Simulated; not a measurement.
# CdHgSe2: how the settings move a single-point run

How sensitive is a single-point run of CdHgSe2 to its settings? A reference run comes first, then six runs with altered input. The cell is built on a prototype (ordering on zincblende) and needn't be the phase found in nature.

Method: reference: DFT, PBEsol, plane waves, PAW.

## (1) The system as given

The structure is tetragonal, space group P-4m2 (No. 115). Conventional cell: a = 4.361 Å, b = 4.361 Å, c = 6.141 Å, α = 90.00°, β = 90.00°, γ = 90.00°. Cd (site symmetry -4m2) has 4 Se at 2.66 Å as nearest neighbours. Se (site symmetry 2mm) has 2 Cd at 2.66 Å and 2 Hg at 2.68 Å as nearest neighbours. Around Hg (site symmetry -4m2) lie 4 Se at 2.68 Å.

Coordinates:

```
CELL_PARAMETERS angstrom
4.36120 0.00000 0.00000
0.00000 4.36120 0.00000
0.00000 0.00000 6.14071
ATOMIC_POSITIONS crystal
Cd 0.00000 0.00000 0.00000
Se 0.00000 0.50000 0.24695
Hg 0.50000 0.50000 0.50000
Se 0.50000 0.00000 0.75305
```

## (2) The reference run

input.yaml reads:

```yaml
crystal:
  lattice:
    - [4.361204462, 0.0, 0.0]
    - [0.0, 4.361204462, 0.0]
    - [0.0, 0.0, 6.140705918]
  atoms:
    - { symbol: Cd, position: [0.0, 0.0, 0.0] }
    - { symbol: Se, position: [0.0, 0.5, 0.2469547163] }
    - { symbol: Hg, position: [0.5, 0.5, 0.5] }
    - { symbol: Se, position: [0.5, 0.0, 0.7530452837] }
kpoints:
  mp_grid: { grid: [4, 4, 4] }
hamiltonian:
  xc: pbesol
scf:
  occupations: { method: fermi_dirac, width: 0.02 }
  n_extra_bands: 5
output:
  forces: true
  stress: true
  eigenvalues: true
```

The run is started by

```sh
$ dft run input.yaml --threads 4 --pin off --max-ram 3686MiB --backend cpu --events-out ev --progress --plain --runs-dir out
```

The log of the run, shortened:

```text
Warning: RAYON_NUM_THREADS=4 ignored (pool sized by the plan → 4); use --threads N
scf.n_extra_bands = 5 over 36 filled bands (N_el = 72.0): the run solves 41 bands
[...]
Pseudopotentials: kind: paw
Pseudopotential: Cd, paw, valence charge 20, recommended cutoff 420 eV (normal), Cd.paw
Pseudopotential: Se, paw, valence charge 16, recommended cutoff 420 eV (normal), Se.paw
Pseudopotential: Hg, paw, valence charge 20, recommended cutoff 420 eV (normal), Hg.paw
Functional definition: PBEsol
[...]
Crystal: 4 atoms, lattice volume = 116.797 Å³
Basis set: ecut = 420 eV, 2301 PW (Γ), exchange–correlation on 60×60×90 points (8 copies of the dense FFT grid, shifted against one another)
Bands: 41, of which v1, the nominal top of the filled ones, is band 36 counted from 1 (35 counted from 0)
Symmetry: 8 space group operations
Space group: P-4m2 (ITA 115), of the structure as read, at distance tolerance 4.9e-5 Å
k-points: 18 of 64 (time reversal used)
[...]
SCF iter   1: F=—  HF=-32701.975878 eV  |F-HF|=—  |Δ(HF+E_count)|=         —  Δρ=3.72e-3  dr2=2.11e-2  ethr=1.77e-3  ⟨swp⟩=6.3  Hψ=2621  notcnv=0
[...]
SCF iter   6: F=-32701.970962 eV  HF=-32701.970962 eV  |F-HF|=4.39e-9  |Δ(HF+E_count)|=   1.07e-7  Δρ=4.07e-6  dr2=2.06e-8  ethr=1.39e-10  ⟨swp⟩=6.7  Hψ=3186  notcnv=0
[...]
SCF converged after 6 iterations
Free energy (F): -32701.970962 eV
[...]
E sigma→0 (E₀):  -32701.970380 eV
Entropy (-TS):   -0.001163 eV (-0.291 meV/atom)
Fermi energy:    7.476689 eV
[...]
--- Forces (eV/Å), atoms counted from 1 ---
  atom   1  Cd    -0.00000000     0.00000000     0.00000000
  atom   2  Se     0.00000000     0.00000000     0.00972775
  atom   3  Hg    -0.00000000     0.00000000     0.00000000
  atom   4  Se     0.00000000     0.00000000    -0.00972775
[...]
--- Stress (GPa, compression-positive) ---
       -1.036060       0.000000      -0.000000
        0.000000      -1.036060       0.000000
       -0.000000       0.000000      -1.213767
  P = ⅓ Tr σ = -1.0953 GPa (-10.953 kbar)
--- Band table (eV; the first three rows and the last of 18) ---
[...]
```

Run time: 3.3 s. Hardware: 4 threads of Arm Neoverse N1, shared host; peak memory 0.43 GiB.

## (3) Changed: mixing.ndim 30

input.yaml, as its differences from that of step 2:

```diff
@@ -17,2 +17,4 @@
   n_extra_bands: 5
+  mixing: { ndim: 30 }
+  max_iter: 99
 output:
```

The run is started by

```sh
$ dft run input.yaml --threads 4 --pin off --max-ram 3686MiB --backend cpu --events-out ev --progress --plain --runs-dir out
```

The log of the run, shortened:

```text
Warning: RAYON_NUM_THREADS=4 ignored (pool sized by the plan → 4); use --threads N
scf.n_extra_bands = 5 over 36 filled bands (N_el = 72.0): the run solves 41 bands
[...]
[... 5 set-up lines as earlier in the session ...]
[...]
Crystal: 4 atoms, lattice volume = 116.797 Å³
Basis set: ecut = 420 eV, 2301 PW (Γ), exchange–correlation on 60×60×90 points (8 copies of the dense FFT grid, shifted against one another)
Bands: 41, of which v1, the nominal top of the filled ones, is band 36 counted from 1 (35 counted from 0)
[... 2 set-up lines as earlier in the session ...]
k-points: 18 of 64 (time reversal used)
[...]
SCF iter   1: F=—  HF=-32701.975878 eV  |F-HF|=—  |Δ(HF+E_count)|=         —  Δρ=3.72e-3  dr2=2.11e-2  ethr=1.77e-3  ⟨swp⟩=6.3  Hψ=2621  notcnv=0
[...]
SCF iter   6: F=-32701.970962 eV  HF=-32701.970962 eV  |F-HF|=4.39e-9  |Δ(HF+E_count)|=   1.07e-7  Δρ=4.07e-6  dr2=2.06e-8  ethr=1.39e-10  ⟨swp⟩=6.7  Hψ=3186  notcnv=0
[...]
SCF converged after 6 iterations
Free energy (F): -32701.970962 eV
[...]
E sigma→0 (E₀):  -32701.970380 eV
Entropy (-TS):   -0.001163 eV (-0.291 meV/atom)
Fermi energy:    7.476689 eV
[...]
--- Forces (eV/Å), atoms counted from 1 ---
  atom   1  Cd    -0.00000000     0.00000000     0.00000000
  atom   2  Se     0.00000000     0.00000000     0.00972775
  atom   3  Hg    -0.00000000     0.00000000     0.00000000
  atom   4  Se     0.00000000     0.00000000    -0.00972775
[...]
--- Stress (GPa, compression-positive) ---
       -1.036060       0.000000      -0.000000
        0.000000      -1.036060       0.000000
       -0.000000       0.000000      -1.213767
  P = ⅓ Tr σ = -1.0953 GPa (-10.953 kbar)
--- Band table (eV; the first three rows and the last of 18) ---
[...]
```

It took 3.3 s on 4 threads of Arm Neoverse N1, shared host; peak memory 0.43 GiB.

Energy and cycle count are those of the reference, so the change (mixing) left the result and the number of cycles as they were.

## (4) Variant: mixing.beta 0.05

input.yaml, as its differences from that of step 2:

```diff
@@ -17,2 +17,4 @@
   n_extra_bands: 5
+  mixing: { beta: 0.05 }
+  max_iter: 64
 output:
```

The run is started by

```sh
$ dft run input.yaml --threads 4 --pin off --max-ram 3686MiB --backend cpu --events-out ev --progress --plain --runs-dir out
```

The log of the run, shortened:

```text
Warning: RAYON_NUM_THREADS=4 ignored (pool sized by the plan → 4); use --threads N
scf.n_extra_bands = 5 over 36 filled bands (N_el = 72.0): the run solves 41 bands
[...]
[... 5 set-up lines as earlier in the session ...]
[...]
Crystal: 4 atoms, lattice volume = 116.797 Å³
Basis set: ecut = 420 eV, 2301 PW (Γ), exchange–correlation on 60×60×90 points (8 copies of the dense FFT grid, shifted against one another)
Bands: 41, of which v1, the nominal top of the filled ones, is band 36 counted from 1 (35 counted from 0)
[... 2 set-up lines as earlier in the session ...]
k-points: 18 of 64 (time reversal used)
[...]
SCF iter   1: F=—  HF=-32701.975878 eV  |F-HF|=—  |Δ(HF+E_count)|=         —  Δρ=3.72e-3  dr2=2.11e-2  ethr=1.77e-3  ⟨swp⟩=6.3  Hψ=2621  notcnv=0
[...]
SCF iter   7: F=-32701.970962 eV  HF=-32701.970962 eV  |F-HF|=9.94e-9  |Δ(HF+E_count)|=   1.60e-7  Δρ=5.37e-6  dr2=1.91e-8  ethr=1.39e-10  ⟨swp⟩=8.3  Hψ=3138  notcnv=0
[...]
SCF converged after 7 iterations
Free energy (F): -32701.970962 eV
[...]
E sigma→0 (E₀):  -32701.970380 eV
Entropy (-TS):   -0.001163 eV (-0.291 meV/atom)
Fermi energy:    7.476703 eV
[...]
--- Forces (eV/Å), atoms counted from 1 ---
  atom   1  Cd    -0.00000000     0.00000000     0.00000000
  atom   2  Se     0.00000000     0.00000000     0.00977350
  atom   3  Hg    -0.00000000     0.00000000     0.00000000
  atom   4  Se     0.00000000     0.00000000    -0.00977350
[...]
--- Stress (GPa, compression-positive) ---
       -1.036077       0.000000      -0.000000
        0.000000      -1.036077       0.000000
       -0.000000       0.000000      -1.213775
  P = ⅓ Tr σ = -1.0953 GPa (-10.953 kbar)
--- Band table (eV; the first three rows and the last of 18) ---
[...]
```

It took 3.3 s on 4 threads of Arm Neoverse N1, shared host; peak memory 0.42 GiB.

With the changed mixing the energy agrees within 0.5 meV/atom. Cost: 7 SCF cycles against 6.

## (5) Changing settings: accuracy high

input.yaml, as its differences from that of step 2:

```diff
@@ -21 +21,2 @@
   eigenvalues: true
+accuracy: high
```

The run is started by

```sh
$ dft run input.yaml --threads 4 --pin off --max-ram 3686MiB --backend cpu --events-out ev --progress --plain --runs-dir out
```

The log of the run, shortened:

```text
Warning: RAYON_NUM_THREADS=4 ignored (pool sized by the plan → 4); use --threads N
scf.n_extra_bands = 5 over 36 filled bands (N_el = 72.0): the run solves 41 bands
[...]
[... 5 set-up lines as earlier in the session ...]
[...]
Crystal: 4 atoms, lattice volume = 116.797 Å³
Basis set: ecut = 420 eV, 2301 PW (Γ), exchange–correlation on 72×72×96 points (8 copies of the dense FFT grid, shifted against one another)
Bands: 41, of which v1, the nominal top of the filled ones, is band 36 counted from 1 (35 counted from 0)
[... 2 set-up lines as earlier in the session ...]
k-points: 18 of 64 (time reversal used)
[...]
SCF iter   1: F=—  HF=-32701.975864 eV  |F-HF|=—  |Δ(HF+E_count)|=         —  Δρ=3.72e-3  dr2=2.11e-2  ethr=1.77e-3  ⟨swp⟩=6.3  Hψ=2621  notcnv=0
[...]
SCF iter   8: F=-32701.970962 eV  HF=-32701.970962 eV  |F-HF|=7.28e-12  |Δ(HF+E_count)|=  9.31e-10  Δρ=1.74e-7  dr2=2.53e-11  ethr=1.00e-12  ⟨swp⟩=5.0  Hψ=2832  notcnv=0
[...]
SCF converged after 8 iterations
Free energy (F): -32701.970962 eV
[...]
E sigma→0 (E₀):  -32701.970380 eV
Entropy (-TS):   -0.001163 eV (-0.291 meV/atom)
Fermi energy:    7.476673 eV
[...]
--- Forces (eV/Å), atoms counted from 1 ---
  atom   1  Cd    -0.00000000     0.00000000     0.00000000
  atom   2  Se     0.00000000     0.00000000     0.00976871
  atom   3  Hg    -0.00000000     0.00000000     0.00000000
  atom   4  Se     0.00000000     0.00000000    -0.00976871
[...]
--- Stress (GPa, compression-positive) ---
       -1.036065       0.000000      -0.000000
        0.000000      -1.036065       0.000000
       -0.000000       0.000000      -1.213768
  P = ⅓ Tr σ = -1.0953 GPa (-10.953 kbar)
--- Band table (eV; the first three rows and the last of 18) ---
[...]
```

Wall time 4.1 s (4 threads of Arm Neoverse N1, shared host); peak memory 0.45 GiB.

The changed input (accuracy level) leaves the energy the same to the digits printed.

## (6) Variant: occupations.method methfessel_paxton, occupations.width 0.001

input.yaml, as its differences from that of step 2:

```diff
@@ -15,3 +15,3 @@
 scf:
-  occupations: { method: fermi_dirac, width: 0.02 }
+  occupations: { method: methfessel_paxton, width: 0.001 }
   n_extra_bands: 5
```

The run is started by

```sh
$ dft run input.yaml --threads 4 --pin off --max-ram 3686MiB --backend cpu --events-out ev --progress --plain --runs-dir out
```

The log of the run, shortened:

```text
Warning: RAYON_NUM_THREADS=4 ignored (pool sized by the plan → 4); use --threads N
scf.n_extra_bands = 5 over 36 filled bands (N_el = 72.0): the run solves 41 bands
[...]
[... 5 set-up lines as earlier in the session ...]
[...]
Crystal: 4 atoms, lattice volume = 116.797 Å³
Basis set: ecut = 420 eV, 2301 PW (Γ), exchange–correlation on 60×60×90 points (8 copies of the dense FFT grid, shifted against one another)
Bands: 41, of which v1, the nominal top of the filled ones, is band 36 counted from 1 (35 counted from 0)
[... 2 set-up lines as earlier in the session ...]
[...]
Free energy (F): -32701.969916 eV
[...]
E sigma→0 (E₀):  -32701.969914 eV
Entropy (-TS):   -0.000009 eV (-0.002 meV/atom)
Fermi energy:    7.467086 eV
Step filling:    the computed levels leave a gap of 0.0000 eV = 0.0 smearing widths at the electron count; against every level under it full and every level over it empty, smearing changes F+E_penalty+E_count by -8.82e-3 meV and its σ→0 estimate by -6.61e-3 meV
[...]
--- Forces (eV/Å), atoms counted from 1 ---
  atom   1  Cd    -0.00000000     0.00000000     0.00000000
  atom   2  Se     0.00000000     0.00000000     0.00805390
  atom   3  Hg    -0.00000000     0.00000000     0.00000000
  atom   4  Se     0.00000000     0.00000000    -0.00805390
[...]
--- Stress (GPa, compression-positive) ---
       -1.050978       0.000000      -0.000000
        0.000000      -1.050978       0.000000
       -0.000000       0.000000      -1.186428
  P = ⅓ Tr σ = -1.0961 GPa (-10.961 kbar)
--- Band table (eV; the first three rows and the last of 18) ---
[...]
```

Wall time 4.5 s (4 threads of Arm Neoverse N1, shared host); peak memory 0.43 GiB.

Changing the smearing hardly moves the energy: +0.1 meV/atom. Cost: 12 SCF cycles against 6.

## (7) Variant: symmetry.detect false

input.yaml, as its differences from that of step 2:

```diff
@@ -10,2 +10,3 @@
     - { symbol: Se, position: [0.5, 0.0, 0.7530452837] }
+  symmetry: { detect: false }
 kpoints:
```

The run is started by

```sh
$ dft run input.yaml --threads 4 --pin off --max-ram 3686MiB --backend cpu --events-out ev --progress --plain --runs-dir out
```

The log of the run, shortened:

```text
Warning: RAYON_NUM_THREADS=4 ignored (pool sized by the plan → 4); use --threads N
scf.n_extra_bands = 5 over 36 filled bands (N_el = 72.0): the run solves 41 bands
[...]
[... 5 set-up lines as earlier in the session ...]
[...]
Crystal: 4 atoms, lattice volume = 116.797 Å³
Basis set: ecut = 420 eV, 2301 PW (Γ), exchange–correlation on 60×60×90 points (8 copies of the dense FFT grid, shifted against one another)
Bands: 41, of which v1, the nominal top of the filled ones, is band 36 counted from 1 (35 counted from 0)
Symmetry: 1 space group operations
k-points: 36 of 64 (time reversal used)
[...]
SCF iter   1: F=—  HF=-32701.975912 eV  |F-HF|=—  |Δ(HF+E_count)|=         —  Δρ=3.72e-3  dr2=2.11e-2  ethr=1.77e-3  ⟨swp⟩=6.2  Hψ=5271  notcnv=0
[...]
SCF iter   6: F=-32701.970962 eV  HF=-32701.970962 eV  |F-HF|=4.25e-9  |Δ(HF+E_count)|=   1.05e-7  Δρ=4.06e-6  dr2=2.07e-8  ethr=1.39e-10  ⟨swp⟩=6.8  Hψ=6421  notcnv=0
[...]
SCF converged after 6 iterations
Free energy (F): -32701.970962 eV
[...]
E sigma→0 (E₀):  -32701.970380 eV
Entropy (-TS):   -0.001163 eV (-0.291 meV/atom)
Fermi energy:    7.476689 eV
[...]
--- Forces (eV/Å), atoms counted from 1 ---
  atom   1  Cd     0.00000004     0.00000009     0.00000009
  atom   2  Se    -0.00000001     0.00000009     0.00972758
  atom   3  Hg     0.00000016    -0.00000004    -0.00000033
  atom   4  Se     0.00000002    -0.00000014    -0.00972704
[...]
--- Stress (GPa, compression-positive) ---
       -1.036061       0.000000      -0.000000
        0.000000      -1.036060      -0.000000
       -0.000000      -0.000000      -1.213767
  P = ⅓ Tr σ = -1.0953 GPa (-10.953 kbar)
--- Band table (eV; the first three rows and the last of 36) ---
[...]
```

Run time: 6.2 s. Hardware: 4 threads of Arm Neoverse N1, shared host; peak memory 0.47 GiB.

Energy and cycle count are those of the reference, so the change (use of symmetry) left the result and the number of cycles as they were. Cost: 6.2 s against 3.3 s.

## (8) Changed: occupations.method gaussian, occupations.width 0.5

input.yaml, as its differences from that of step 2:

```diff
@@ -15,3 +15,3 @@
 scf:
-  occupations: { method: fermi_dirac, width: 0.02 }
+  occupations: { method: gaussian, width: 0.5 }
   n_extra_bands: 5
```

The run is started by

```sh
$ dft run input.yaml --threads 4 --pin off --max-ram 3686MiB --backend cpu --events-out ev --progress --plain --runs-dir out
```

The log of the run, shortened:

```text
Warning: RAYON_NUM_THREADS=4 ignored (pool sized by the plan → 4); use --threads N
scf.n_extra_bands = 5 over 36 filled bands (N_el = 72.0): the run solves 41 bands
[...]
[... 5 set-up lines as earlier in the session ...]
[...]
Crystal: 4 atoms, lattice volume = 116.797 Å³
Basis set: ecut = 420 eV, 2301 PW (Γ), exchange–correlation on 60×60×90 points (8 copies of the dense FFT grid, shifted against one another)
Bands: 41, of which v1, the nominal top of the filled ones, is band 36 counted from 1 (35 counted from 0)
[... 2 set-up lines as earlier in the session ...]
k-points: 18 of 64 (time reversal used)
[...]
SCF iter   1: F=—  HF=-32701.991148 eV  |F-HF|=—  |Δ(HF+E_count)|=         —  Δρ=3.71e-3  dr2=2.10e-2  ethr=1.77e-3  ⟨swp⟩=5.1  Hψ=2406  notcnv=0
[...]
SCF iter   7: F=-32701.986294 eV  HF=-32701.986294 eV  |F-HF|=3.49e-8  |Δ(HF+E_count)|=   1.32e-6  Δρ=9.35e-6  dr2=7.86e-8  ethr=1.39e-10  ⟨swp⟩=7.1  Hψ=3275  notcnv=0
[...]
SCF converged after 7 iterations
Free energy (F): -32701.986294 eV
[...]
E sigma→0 (E₀):  -32701.974356 eV
Entropy (-TS):   -0.023878 eV (-5.969 meV/atom)
Fermi energy:    7.827574 eV
[...]
--- Forces (eV/Å), atoms counted from 1 ---
  atom   1  Cd    -0.00000000     0.00000000     0.00000000
  atom   2  Se     0.00000000     0.00000000     0.00831457
  atom   3  Hg    -0.00000000     0.00000000     0.00000000
  atom   4  Se     0.00000000     0.00000000    -0.00831457
[...]
--- Stress (GPa, compression-positive) ---
       -1.022763       0.000000      -0.000000
        0.000000      -1.022763       0.000000
       -0.000000       0.000000      -1.192805
  P = ⅓ Tr σ = -1.0794 GPa (-10.794 kbar)
--- Band table (eV; the first three rows and the last of 18) ---
[...]
```

It took 3.2 s on 4 threads of Arm Neoverse N1, shared host; peak memory 0.43 GiB.

Changing the smearing moves the energy by -1.0 meV/atom (σ→0 values). Cost: 7 SCF cycles against 6.

## (9) All runs together

| run | ending | energy change | pressure (GPa) | gap (eV) | force (eV/Å) | cycles | time |
| --- | --- | --- | --- | --- | --- | --- | --- |
| reference | converged | 0 | -1.1 | 0.00 | 0.01 | 6 | 3.3 s |
| 1: mixing.ndim 30 | converged | 0.0 meV/atom | -1.1 | 0.00 | 0.01 | 6 | 3.3 s |
| 2: mixing.beta 0.05 | converged | 0.0 meV/atom | -1.1 | 0.00 | 0.01 | 7 | 3.3 s |
| 3: accuracy high | converged | 0.0 meV/atom | -1.1 | 0.00 | 0.01 | 8 | 4.1 s |
| 4: occupations.method methfessel_paxton, occupations.width 0.001 | converged | +0.1 meV/atom (σ→0) | -1.1 | 0.00 | 0.01 | 12 | 4.5 s |
| 5: symmetry.detect false | converged | 0.0 meV/atom | -1.1 | 0.00 | 0.01 | 6 | 6.2 s |
| 6: occupations.method gaussian, occupations.width 0.5 | converged | -1.0 meV/atom (σ→0) | -1.1 | 0.00 | 0.01 | 7 | 3.2 s |

Residual by cycle in the longest SCF loop of each run; runs are numbered as in the table. The quantity is the density residual dr2, in eV.

| cycle | reference | run 1 | run 2 | run 3 | run 4 | run 5 | run 6 |
| --- | --- | --- | --- | --- | --- | --- | --- |
| 1 | 0.0211 | 0.0211 | 0.0211 | 0.0211 | 0.021 | 0.0211 | 0.021 |
| 2 | 0.0122 | 0.0122 | 0.0187 | 0.0121 | 0.00307 | 0.0122 | 0.00467 |
| 3 | 1.6e-4 | 1.6e-4 | 0.00367 | 1.6e-4 | 0.00141 | 1.6e-4 | 6.0e-4 |
| 4 | 2.8e-6 | 2.8e-6 | 5.8e-4 | 3.3e-6 | 6.1e-4 | 2.8e-6 | 7.7e-5 |
| 5 | 5.4e-7 | 5.4e-7 | 1.8e-5 | 6.8e-7 | 4.3e-4 | 5.4e-7 | 8.4e-6 |
| 6 | 2.1e-8 | 2.1e-8 | 5.9e-7 | 2.0e-8 | 2.8e-4 | 2.1e-8 | 7.4e-7 |
| 7 | - | - | 1.9e-8 | 1.2e-9 | 5.8e-5 | - | 7.9e-8 |
| 8 | - | - | - | 2.5e-11 | 1.3e-5 | - | - |
| 9 | - | - | - | - | 9.1e-6 | - | - |
| 10 | - | - | - | - | 4.4e-6 | - | - |
| 11 | - | - | - | - | 1.9e-7 | - | - |
| 12 | - | - | - | - | 1.6e-8 | - | - |

